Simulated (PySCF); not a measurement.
# CsP (triplet): changing the method, part 2 of 3

PySCF 2.14.0; each run moves one setting of the base script, with the edits that it forces. The steps go on from the part before.

## 6. Geometry optimisation

Variant 4 changes step after the SCF: mp2 → optimize.

Contents of input.py:

```python
from pyscf import gto, scf
from pyscf.geomopt.geometric_solver import optimize

mol = gto.M(
    atom='Cs 0 0 0; P 0 0 3.27',
    basis='def2-tzvp',
    ecp={'Cs': 'def2-tzvp'},
    charge=0,
    spin=2,
    verbose=4,
)
mf = scf.UHF(mol)
mf.kernel()
mol_eq = optimize(mf, maxsteps=30)
print('optimised geometry (angstrom)')
print(mol_eq.tostring('raw'))
print('orbital energies (hartree):', [e[max(0, n-3):n+3].round(4) for e, n in zip(mf.mo_energy, mol.nelec)])
```

Started as:

```bash
OMP_NUM_THREADS=1 python input.py
```

Output:

```text
PySCF version 2.14.0

[INPUT] verbose = 4
[INPUT] num. atoms = 2
[INPUT] num. electrons = 24
[INPUT] charge = 0
[INPUT] spin (= nelec alpha-beta = 2S) = 2
[INPUT] symmetry False subgroup None
[INPUT] Mole.unit = angstrom
[INPUT] Symbol           X                Y                Z      unit          X                Y                Z       unit  Magmom
[INPUT]  1 Cs     0.000000000000   0.000000000000   0.000000000000 AA    0.000000000000   0.000000000000   0.000000000000 Bohr   0.0
[INPUT]  2 P      0.000000000000   0.000000000000   3.270000000000 AA    0.000000000000   0.000000000000   6.179404427328 Bohr   0.0

nuclear repulsion = 21.8467655884404
number of shells = 24
number of NR pGTOs = 103
number of NR cGTOs = 66
basis = def2-tzvp
ecp = {'Cs': 'def2-tzvp'}

******** <class 'pyscf.scf.uhf.UHF'> ********
method = UHF
initial guess = minao
damping factor = 0
level_shift factor = 0
DIIS = <class 'pyscf.scf.diis.CDIIS'>
diis_start_cycle = 1
diis_space = 8
diis_damp = 0
SCF conv_tol = 1e-09
SCF conv_tol_grad = None
SCF max_cycles = 50
direct_scf = True
direct_scf_tol = 1e-13
number electrons alpha = 13  beta = 11
Set gradient conv threshold to 3.16228e-05
init E= -356.884787608259
[... the frontier-level lines of each cycle are left out ...]

cycle= 1 E= -360.552638574789  delta_E= -3.67  |g|= 0.24  |ddm|= 1.45
cycle= 2 E= -360.57333622663  delta_E= -0.0207  |g|= 0.0433  |ddm|= 0.334
cycle= 3 E= -360.575082685144  delta_E= -0.00175  |g|= 0.0164  |ddm|= 0.0777
cycle= 4 E= -360.575378037856  delta_E= -0.000295  |g|= 0.00582  |ddm|= 0.026
cycle= 5 E= -360.57544607588  delta_E= -6.8e-05  |g|= 0.00106  |ddm|= 0.0172
cycle= 6 E= -360.575448965309  delta_E= -2.89e-06  |g|= 0.000372  |ddm|= 0.00367
cycle= 7 E= -360.575449405734  delta_E= -4.4e-07  |g|= 9.97e-05  |ddm|= 0.00173
cycle= 8 E= -360.575449441445  delta_E= -3.57e-08  |g|= 2.79e-05  |ddm|= 0.000555
cycle= 9 E= -360.575449444269  delta_E= -2.82e-09  |g|= 1.31e-05  |ddm|= 0.00015
cycle= 10 E= -360.575449445044  delta_E= -7.75e-10  |g|= 5.88e-06  |ddm|= 9.2e-05
Extra cycle  E= -360.575449445153  delta_E= -1.09e-10  |g|= 4.26e-06  |ddm|= 2.32e-05
converged SCF energy = -360.575449445153  <S^2> = 2.0159805  2S+1 = 3.0106348
Create scanner for <class 'pyscf.grad.uhf.Gradients'>
Create scanner for <class 'pyscf.scf.uhf.UHF'>
input.py

Current date and time:

#|     Arguments passed to driver run_optimizer():      |#
logIni                    <dir>
maxiter                   30
----------------------------------------------------------
Custom engine selected.
Bonds will be generated from interatomic distances less than 1.20 times sum of covalent radii
6 internal coordinates being used (instead of 6 Cartesians)
Internal coordinate system (atoms numbered from 1):
Distance 1-2
Translation-X 1-2
Translation-Y 1-2
Translation-Z 1-2
Rotation-A 1-2
Rotation-B 1-2
Rotation-C 1-2
> ===== Optimization Info: ====
> Job type: Energy minimization
> Maximum number of optimization cycles: 30
> Initial / maximum trust radius (Angstrom): 0.100 / 0.300
> Convergence Criteria:
> Will converge when all 5 criteria are reached:
>  |Delta-E| < 1.00e-06
>  RMS-Grad  < 3.00e-04
>  Max-Grad  < 4.50e-04
>  RMS-Disp  < 1.20e-03
>  Max-Disp  < 1.80e-03
> === End Optimization Info ===

Geometry optimization cycle 1
Cartesian coordinates (Angstrom)
 Atom        New coordinates             dX        dY        dZ
  Cs   0.000000   0.000000   0.000000    0.000000  0.000000  0.000000
   P   0.000000   0.000000   3.270000    0.000000  0.000000  0.000000

WARN: Mole.unit (angstrom) is changed to Bohr

New geometry
   1 Cs     0.000000000000   0.000000000000   0.000000000000 AA    0.000000000000   0.000000000000   0.000000000000 Bohr
   2 P      0.000000000000   0.000000000000   3.270000000000 AA    0.000000000000   0.000000000000   6.179404427328 Bohr

******** <class 'pyscf.scf.hf.UHF_Scanner'> ********
method = UHF_Scanner
initial guess = minao
damping factor = 0
level_shift factor = 0
DIIS = <class 'pyscf.scf.diis.CDIIS'>
diis_start_cycle = 1
diis_space = 8
diis_damp = 0
SCF conv_tol = 1e-09
SCF conv_tol_grad = None
SCF max_cycles = 50
direct_scf = True
direct_scf_tol = 1e-13
number electrons alpha = 13  beta = 11
Set gradient conv threshold to 3.16228e-05
init E= -360.575449445153
cycle= 1 E= -360.575449445213  delta_E= -6e-11  |g|= 3.17e-06  |ddm|= 1.73e-05
Extra cycle  E= -360.575449445248  delta_E= -3.47e-11  |g|= 2.38e-06  |ddm|= 1.31e-05
converged SCF energy = -360.575449445248  <S^2> = 2.0159786  2S+1 = 3.0106336

******** <class 'pyscf.grad.rhf.Gradients_Scanner'> for <class 'pyscf.scf.hf.UHF_Scanner'> ********
unit = Eh/Bohr
--------------- UHF_Scanner gradients ---------------
         x                y                z
0 Cs     0.0000000000    -0.0000000000     0.0076625122
1 P    -0.0000000000     0.0000000000    -0.0076625122
----------------------------------------------
cycle 1: E = -360.575449445  dE = -360.575  norm(grad) = 0.0108364
Step    0 : Gradient = 7.663e-03/7.663e-03 (rms/max) Energy = -360.5754494452
Hessian Eigenvalues: 2.49505e-02 5.00000e-02 5.00000e-02 ... 5.00000e-02 5.00000e-02 5.00000e-02

Geometry optimization cycle 2
Cartesian coordinates (Angstrom)
 Atom        New coordinates             dX        dY        dZ
  Cs  -0.000000   0.000000  -0.081258   -0.000000  0.000000 -0.081258
   P   0.000000  -0.000000   3.351258    0.000000 -0.000000  0.081258
New geometry
   1 Cs    -0.000000000000   0.000000000000  -0.081257568151 AA   -0.000000000000   0.000000000000  -0.153554549353 Bohr
   2 P      0.000000000000  -0.000000000000   3.351257568150 AA    0.000000000000  -0.000000000000   6.332958976680 Bohr

******** <class 'pyscf.scf.hf.UHF_Scanner'> ********
method = UHF_Scanner
initial guess = minao
damping factor = 0
level_shift factor = 0
DIIS = <class 'pyscf.scf.diis.CDIIS'>
diis_start_cycle = 1
diis_space = 8
diis_damp = 0
SCF conv_tol = 1e-09
SCF conv_tol_grad = None
SCF max_cycles = 50
direct_scf = True
direct_scf_tol = 1e-13
number electrons alpha = 13  beta = 11
Set gradient conv threshold to 3.16228e-05
init E= -360.578282311535
cycle= 1 E= -360.576273227619  delta_E= 0.00201  |g|= 0.00624  |ddm|= 0.0711
cycle= 2 E= -360.576334995307  delta_E= -6.18e-05  |g|= 0.0022  |ddm|= 0.019
cycle= 3 E= -360.576351403309  delta_E= -1.64e-05  |g|= 0.00109  |ddm|= 0.00954
cycle= 4 E= -360.576357581381  delta_E= -6.18e-06  |g|= 0.000521  |ddm|= 0.00655
cycle= 5 E= -360.576359534601  delta_E= -1.95e-06  |g|= 0.000276  |ddm|= 0.0043
cycle= 6 E= -360.576360169092  delta_E= -6.34e-07  |g|= 0.000157  |ddm|= 0.0028
cycle= 7 E= -360.576360405227  delta_E= -2.36e-07  |g|= 4.58e-05  |ddm|= 0.00255
cycle= 8 E= -360.576360417103  delta_E= -1.19e-08  |g|= 1.32e-05  |ddm|= 0.000554
cycle= 9 E= -360.576360417606  delta_E= -5.02e-10  |g|= 5.1e-06  |ddm|= 7.3e-05
Extra cycle  E= -360.576360417661  delta_E= -5.53e-11  |g|= 2.97e-06  |ddm|= 1.14e-05
converged SCF energy = -360.576360417661  <S^2> = 2.0176006  2S+1 = 3.0117109

******** <class 'pyscf.grad.rhf.Gradients_Scanner'> for <class 'pyscf.scf.hf.UHF_Scanner'> ********
unit = Eh/Bohr
--------------- UHF_Scanner gradients ---------------
         x                y                z
0 Cs    -0.0000000000     0.0000000000    -0.0010873984
1 P     0.0000000000    -0.0000000000     0.0010873984
----------------------------------------------
cycle 2: E = -360.576360418  dE = -0.000910972  norm(grad) = 0.00153781
Step    1 : Displace = 8.126e-02/8.126e-02 (rms/max) Trust = 1.000e-01 (=) Grad = 1.087e-03/1.087e-03 (rms/max) E (change) = -360.5763604177 (-9.110e-04) Quality = 0.774
Hessian Eigenvalues: 2.84912e-02 5.00000e-02 5.00000e-02 ... 5.00000e-02 5.00000e-02 5.00000e-02

Geometry optimization cycle 3
Cartesian coordinates (Angstrom)
 Atom        New coordinates             dX        dY        dZ
  Cs  -0.000000  -0.000000  -0.071159    0.000000 -0.000000  0.010098
   P   0.000000   0.000000   3.341159   -0.000000  0.000000 -0.010098
New geometry
   1 Cs    -0.000000000000  -0.000000000000  -0.071159253223 AA   -0.000000000000  -0.000000000000  -0.134471499820 Bohr
   2 P      0.000000000000   0.000000000000   3.341159253223 AA    0.000000000000   0.000000000000   6.313875927148 Bohr

******** <class 'pyscf.scf.hf.UHF_Scanner'> ********
method = UHF_Scanner
initial guess = minao
damping factor = 0
level_shift factor = 0
DIIS = <class 'pyscf.scf.diis.CDIIS'>
diis_start_cycle = 1
diis_space = 8
diis_damp = 0
SCF conv_tol = 1e-09
SCF conv_tol_grad = None
SCF max_cycles = 50
direct_scf = True
direct_scf_tol = 1e-13
number electrons alpha = 13  beta = 11
Set gradient conv threshold to 3.16228e-05
init E= -360.57666795788
cycle= 1 E= -360.576383924936  delta_E= 0.000284  |g|= 0.000694  |ddm|= 0.00797
cycle= 2 E= -360.576384753268  delta_E= -8.28e-07  |g|= 0.000272  |ddm|= 0.00212
cycle= 3 E= -360.576384983955  delta_E= -2.31e-07  |g|= 0.000136  |ddm|= 0.00107
cycle= 4 E= -360.576385086789  delta_E= -1.03e-07  |g|= 6.99e-05  |ddm|= 0.00086
cycle= 5 E= -360.57638512289  delta_E= -3.61e-08  |g|= 3.73e-05  |ddm|= 0.0006
cycle= 6 E= -360.576385134206  delta_E= -1.13e-08  |g|= 2.14e-05  |ddm|= 0.00038
cycle= 7 E= -360.576385138148  delta_E= -3.94e-09  |g|= 8.05e-06  |ddm|= 0.000297
cycle= 8 E= -360.576385138559  delta_E= -4.11e-10  |g|= 2.26e-06  |ddm|= 0.000105
Extra cycle  E= -360.576385138571  delta_E= -1.26e-11  |g|= 1.31e-06  |ddm|= 6.71e-06
converged SCF energy = -360.576385138571  <S^2> = 2.0173214  2S+1 = 3.0115255

******** <class 'pyscf.grad.rhf.Gradients_Scanner'> for <class 'pyscf.scf.hf.UHF_Scanner'> ********
unit = Eh/Bohr
--------------- UHF_Scanner gradients ---------------
         x                y                z
0 Cs     0.0000000000     0.0000000000    -0.0001997694
1 P    -0.0000000000    -0.0000000000     0.0001997694
----------------------------------------------
cycle 3: E = -360.576385139  dE = -2.47209e-05  norm(grad) = 0.000282517
Step    2 : Displace = 1.010e-02/1.010e-02 (rms/max) Trust = 1.414e-01 (+) Grad = 1.998e-04/1.998e-04 (rms/max) E (change) = -360.5763851386 (-2.472e-05) Quality = 1.191
Hessian Eigenvalues: 2.32570e-02 5.00000e-02 5.00000e-02 ... 5.00000e-02 5.00000e-02 5.00000e-02

Geometry optimization cycle 4
Cartesian coordinates (Angstrom)
 Atom        New coordinates             dX        dY        dZ
  Cs  -0.000000  -0.000000  -0.068887   -0.000000 -0.000000  0.002273
   P   0.000000   0.000000   3.338887    0.000000  0.000000 -0.002273
New geometry
   1 Cs    -0.000000000000  -0.000000000000  -0.068886531545 AA   -0.000000000000  -0.000000000000  -0.130176678292 Bohr
   2 P      0.000000000000   0.000000000000   3.338886531545 AA    0.000000000000   0.000000000000   6.309581105619 Bohr

******** <class 'pyscf.scf.hf.UHF_Scanner'> ********
method = UHF_Scanner
initial guess = minao
damping factor = 0
level_shift factor = 0
DIIS = <class 'pyscf.scf.diis.CDIIS'>
diis_start_cycle = 1
diis_space = 8
diis_damp = 0
SCF conv_tol = 1e-09
SCF conv_tol_grad = None
SCF max_cycles = 50
direct_scf = True
direct_scf_tol = 1e-13
number electrons alpha = 13  beta = 11
Set gradient conv threshold to 3.16228e-05
init E= -360.576439407421
cycle= 1 E= -360.576385906223  delta_E= 5.35e-05  |g|= 0.000158  |ddm|= 0.00183
cycle= 2 E= -360.576385948827  delta_E= -4.26e-08  |g|= 6.11e-05  |ddm|= 0.000483
cycle= 3 E= -360.576385960695  delta_E= -1.19e-08  |g|= 3.05e-05  |ddm|= 0.000246
cycle= 4 E= -360.576385965801  delta_E= -5.11e-09  |g|= 1.56e-05  |ddm|= 0.000191
cycle= 5 E= -360.576385967585  delta_E= -1.78e-09  |g|= 8.28e-06  |ddm|= 0.000133
cycle= 6 E= -360.576385968142  delta_E= -5.57e-10  |g|= 4.73e-06  |ddm|= 8.45e-05
Extra cycle  E= -360.576385968224  delta_E= -8.25e-11  |g|= 3.59e-06  |ddm|= 1.93e-05
converged SCF energy = -360.576385968224  <S^2> = 2.0172679  2S+1 = 3.01149

******** <class 'pyscf.grad.rhf.Gradients_Scanner'> for <class 'pyscf.scf.hf.UHF_Scanner'> ********
unit = Eh/Bohr
--------------- UHF_Scanner gradients ---------------
         x                y                z
0 Cs    -0.0000000000     0.0000000000     0.0000071820
1 P     0.0000000000    -0.0000000000    -0.0000071820
----------------------------------------------
cycle 4: E = -360.576385968  dE = -8.29653e-07  norm(grad) = 1.01569e-05
Step    3 : Displace = 2.273e-03/2.273e-03 (rms/max) Trust = 2.000e-01 (+) Grad = 7.182e-06/7.182e-06 (rms/max) E (change) = -360.5763859682 (-8.297e-07) Quality = 0.967
Hessian Eigenvalues: 2.40931e-02 5.00000e-02 5.00000e-02 ... 5.00000e-02 5.00000e-02 5.00000e-02

Geometry optimization cycle 5
Cartesian coordinates (Angstrom)
 Atom        New coordinates             dX        dY        dZ
  Cs  -0.000000  -0.000000  -0.068965    0.000000 -0.000000 -0.000079
   P   0.000000   0.000000   3.338965   -0.000000  0.000000  0.000079
New geometry
   1 Cs    -0.000000000000  -0.000000000000  -0.068965404030 AA   -0.000000000000  -0.000000000000  -0.130325725686 Bohr
   2 P      0.000000000000   0.000000000000   3.338965404029 AA    0.000000000000   0.000000000000   6.309730153013 Bohr

******** <class 'pyscf.scf.hf.UHF_Scanner'> ********
method = UHF_Scanner
initial guess = minao
damping factor = 0
level_shift factor = 0
DIIS = <class 'pyscf.scf.diis.CDIIS'>
diis_start_cycle = 1
diis_space = 8
diis_damp = 0
SCF conv_tol = 1e-09
SCF conv_tol_grad = None
SCF max_cycles = 50
direct_scf = True
direct_scf_tol = 1e-13
number electrons alpha = 13  beta = 11
Set gradient conv threshold to 3.16228e-05
init E= -360.576384210155
cycle= 1 E= -360.576385969255  delta_E= -1.76e-06  |g|= 5.94e-06  |ddm|= 6.41e-05
cycle= 2 E= -360.576385969323  delta_E= -6.78e-11  |g|= 2.58e-06  |ddm|= 1.79e-05
Extra cycle  E= -360.576385969342  delta_E= -1.91e-11  |g|= 1.55e-06  |ddm|= 9.04e-06
converged SCF energy = -360.576385969342  <S^2> = 2.0172656  2S+1 = 3.0114884

******** <class 'pyscf.grad.rhf.Gradients_Scanner'> for <class 'pyscf.scf.hf.UHF_Scanner'> ********
unit = Eh/Bohr
--------------- UHF_Scanner gradients ---------------
         x                y                z
0 Cs    -0.0000000000    -0.0000000000    -0.0000003412
1 P     0.0000000000     0.0000000000     0.0000003412
----------------------------------------------
cycle 5: E = -360.576385969  dE = -1.11783e-09  norm(grad) = 4.8252e-07
Step    4 : Displace = 7.887e-05/7.887e-05 (rms/max) Trust = 2.828e-01 (+) Grad = 3.412e-07/3.412e-07 (rms/max) E (change) = -360.5763859693 (-1.118e-09) Quality = 1.044
Hessian Eigenvalues: 2.40931e-02 5.00000e-02 5.00000e-02 ... 5.00000e-02 5.00000e-02 5.00000e-02
Converged! =D

    #| If this code has benefited your research, please support us by citing: |#
    #| Wang, L.-P.; Song, C.C. (2016) "Geometry optimization made simple with |#
    #| translation and rotation coordinates", J. Chem, Phys. 144, 214108.     |#
    #|                                     |#
optimised geometry (angstrom)
Cs         -0.00000000       -0.00000000       -0.06896540
P           0.00000000        0.00000000        3.33896540
orbital energies (hartree): [array([-0.2719, -0.2719, -0.2211, -0.0071,  0.0199,  0.0199]), array([-0.6736, -0.5035, -0.1896, -0.0069,  0.0195,  0.0195])]
```

Wall time 11 s (1 thread of Arm Neoverse V1, shared host).

Outcome: at the starting geometry E(SCF) = -360.575449 Eh (no change), 10 cycles, ⟨S²⟩ = 2.016, optimised bond 3.408 Å in 5 steps; the optimisation lowers the energy by 0.025 eV.

Relaxation path:

| step | energy from step 1 (hartree) |
| --- | --- |
| 1 | 0.000000 |
| 2 | -0.000911 |
| 3 | -0.000936 |
| 4 | -0.000937 |
| 5 | -0.000937 |

The bond:

```
  bond  before (Å)  after (Å)  change (Å)
Cs1–P2       3.270      3.408      +0.138
```

[end of part 2 of 3]
